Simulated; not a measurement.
**AlSnSiH7 (SMILES [SiH3][AlH][SnH3]) at HF/3-21G**

What is the vertical singlet–triplet gap of AlSnSiH7 at HF/3-21G? 

Program for the calculation: unnamed code.

44 further runs of the same task are left out: 44 set aside as unsound or not needed.

**1. The structure to begin with**

AlSnSiH7 has 10 atoms, charge 0, and is taken as a singlet. SMILES: `[SiH3][AlH][SnH3]`. The shape is that of a PBE0-D4/def2-TZVP optimisation.

Bond lengths: Si1–Al2 2.456 Å, Al2–Sn3 2.662 Å, Si1–H4 1.492 Å, Si1–H5 1.489 Å, Si1–H6 1.492 Å, Al2–H7 1.590 Å, Sn3–H8 1.713 Å, Sn3–H9 1.712 Å, Sn3–H10 1.713 Å. Some angles: Si1–Al2–Sn3 119.8°, Si1–Al2–H7 121.6°, Sn3–Al2–H7 118.6°, Al2–Si1–H4 109.8°, Al2–Si1–H5 114.3°, Al2–Si1–H6 109.8°, Al2–Sn3–H8 112.0°, Al2–Sn3–H9 113.4°, Al2–Sn3–H10 111.9°, H4–Si1–H5 107.9°.

**2. The energy at HF/3-21G**

File molecule.yaml:

```yaml
basis:
  gaussian: {orbitals: 3-21G-spherical.json}
crystal:
  periodic: [false, false, false]
  atoms:
    - {symbol: Si, position_ang: [-1.727600, 1.016900, -0.987400]}
    - {symbol: Al, position_ang: [0.630900, 0.366100, -0.771800]}
    - {symbol: Sn, position_ang: [1.403800, -1.143700, 1.279600]}
    - {symbol: H, position_ang: [-2.584500, -0.202700, -1.056000]}
    - {symbol: H, position_ang: [-2.025800, 1.852500, -2.183800]}
    - {symbol: H, position_ang: [-2.154500, 1.780100, 0.221500]}
    - {symbol: H, position_ang: [1.723200, 0.824500, -1.833100]}
    - {symbol: H, position_ang: [2.608000, -0.374300, 2.224600]}
    - {symbol: H, position_ang: [0.128400, -1.541500, 2.349800]}
    - {symbol: H, position_ang: [2.081400, -2.629000, 0.759800]}
total_charge: 0
hamiltonian: {xc: hf}
accuracy: high
output: {orbitals: {seedname: orbitals}}
```

The basis set 3-21G is read from a file made from the Basis Set Exchange's data (not shown).

Launch:

```sh
$ dft run molecule.yaml --threads 1 --pin off --max-ram 3480MiB --events-out events.jsonl --progress --plain --runs-dir runs
```

Log:

```text
Warning: RAYON_NUM_THREADS=1 ignored (pool sized by the plan → 1); use --threads N
Functional definition: HF
  name "HF"
  exchange = exact_x
  correlation = 0
1540 factors; integrals over basis functions are off by at most 1.3e-8 eV
mean field evaluation 1: about -177642.5871 eV, gradient 1.1e1 eV
mean field evaluation 2: about -177642.6183 eV, gradient 1.1e1 eV
mean field evaluation 4: about -177643.4042 eV, gradient 4.4e-1 eV
mean field evaluation 8: about -177643.4068 eV, gradient 1.0e-4 eV
mean field -177643.40684677 eV, -6528.2747905929 hartree, gradient 9.8e-9 eV, S^2 0.000000; 0 other end points of the search recorded, 0 dependent functions left out
reference -177643.40684677 eV, -6528.2747905929 hartree; 42, 42 occupied and 29, 29 virtual orbitals, 1540 factors
Total energy: -177643.40684677 eV, -6528.2747905929 hartree
```

It took 2.9 s on 1 thread of Intel Xeon Platinum 8259CL at 2.50GHz (Skylake/Cascade Lake), shared host; peak memory 0.23 GiB.

**3. The triplet, same level**

File input.yaml:

```yaml
crystal:
  periodic: [false, false, false]
  atoms:
    - symbol: Si
      position_ang: [-1.727600, 1.016900, -0.987400]
    - symbol: Al
      position_ang: [0.630900, 0.366100, -0.771800]
    - symbol: Sn
      position_ang: [1.403800, -1.143700, 1.279600]
    - symbol: H
      position_ang: [-2.584500, -0.202700, -1.056000]
    - symbol: H
      position_ang: [-2.025800, 1.852500, -2.183800]
    - symbol: H
      position_ang: [-2.154500, 1.780100, 0.221500]
    - symbol: H
      position_ang: [1.723200, 0.824500, -1.833100]
    - symbol: H
      position_ang: [2.608000, -0.374300, 2.224600]
    - symbol: H
      position_ang: [0.128400, -1.541500, 2.349800]
    - symbol: H
      position_ang: [2.081400, -2.629000, 0.759800]
basis:
  gaussian:
    orbitals: 3-21G-spherical.json
magnetization:
  spin_polarized: true
  initial_magnetization: 2
hamiltonian:
  xc: hf
accuracy: high
output: {orbitals: {seedname: orbitals}}
```

The basis set 3-21G is read from a file made from the Basis Set Exchange's data (not shown).

Launch:

```sh
$ dft run input.yaml --threads 1 --pin off --max-ram 3480MiB --events-out events.jsonl --progress --plain --runs-dir runs
```

Log:

```text
Warning: RAYON_NUM_THREADS=1 ignored (pool sized by the plan → 1); use --threads N
[... 4 set-up lines as earlier in the session ...]
1540 factors; integrals over basis functions are off by at most 1.3e-8 eV
mean field evaluation 1: about -177639.1112 eV, gradient 8.8e0 eV
mean field evaluation 2: about -177639.1485 eV, gradient 8.8e0 eV
mean field evaluation 4: about -177640.2482 eV, gradient 8.0e-1 eV
mean field evaluation 8: about -177640.2762 eV, gradient 4.7e-2 eV
mean field evaluation 16: about -177640.2762 eV, gradient 1.8e-8 eV
mean field evaluation 32: about -177638.5192 eV, gradient 7.8e0 eV
mean field evaluation 64: about -177640.2762 eV, gradient 4.6e-3 eV
mean field -177640.27623260 eV, -6528.1597426443 hartree, gradient 1.8e-8 eV, S^2 2.020485; 1 other end points of the search recorded, 0 dependent functions left out
reference -177640.27623260 eV, -6528.1597426443 hartree; 43, 41 occupied and 28, 30 virtual orbitals, 1540 factors
Total energy: -177640.27623260 eV, -6528.1597426443 hartree
```

Run time: 8.1 s. Hardware: 1 thread of Intel Xeon Platinum 8259CL at 2.50GHz (Skylake/Cascade Lake), shared host; peak memory 0.33 GiB.

**4. Outcome**

Level: HF/3-21G.

```
                                        quantity           value
                           singlet: total energy  -6528.27479 Eh
                            singlet: HOMO energy        -9.32 eV
                            singlet: LUMO energy         0.11 eV
                          singlet: HOMO–LUMO gap         9.43 eV
                           triplet: total energy  -6528.15974 Eh
     triplet: HOMO energy (highest over α and β)        -6.10 eV
      triplet: LUMO energy (lowest over α and β)        -2.82 eV
                                   triplet: ⟨S²⟩           2.020
vertical energy of the triplet above the singlet        3.131 eV
```

What this shows: At this shape the triplet lies 3.13 eV (72 kcal/mol) above the singlet. Relativity is left out (singlet) although the molecule holds a heavy atom. Relativity is left out (triplet) although the molecule holds a heavy atom.
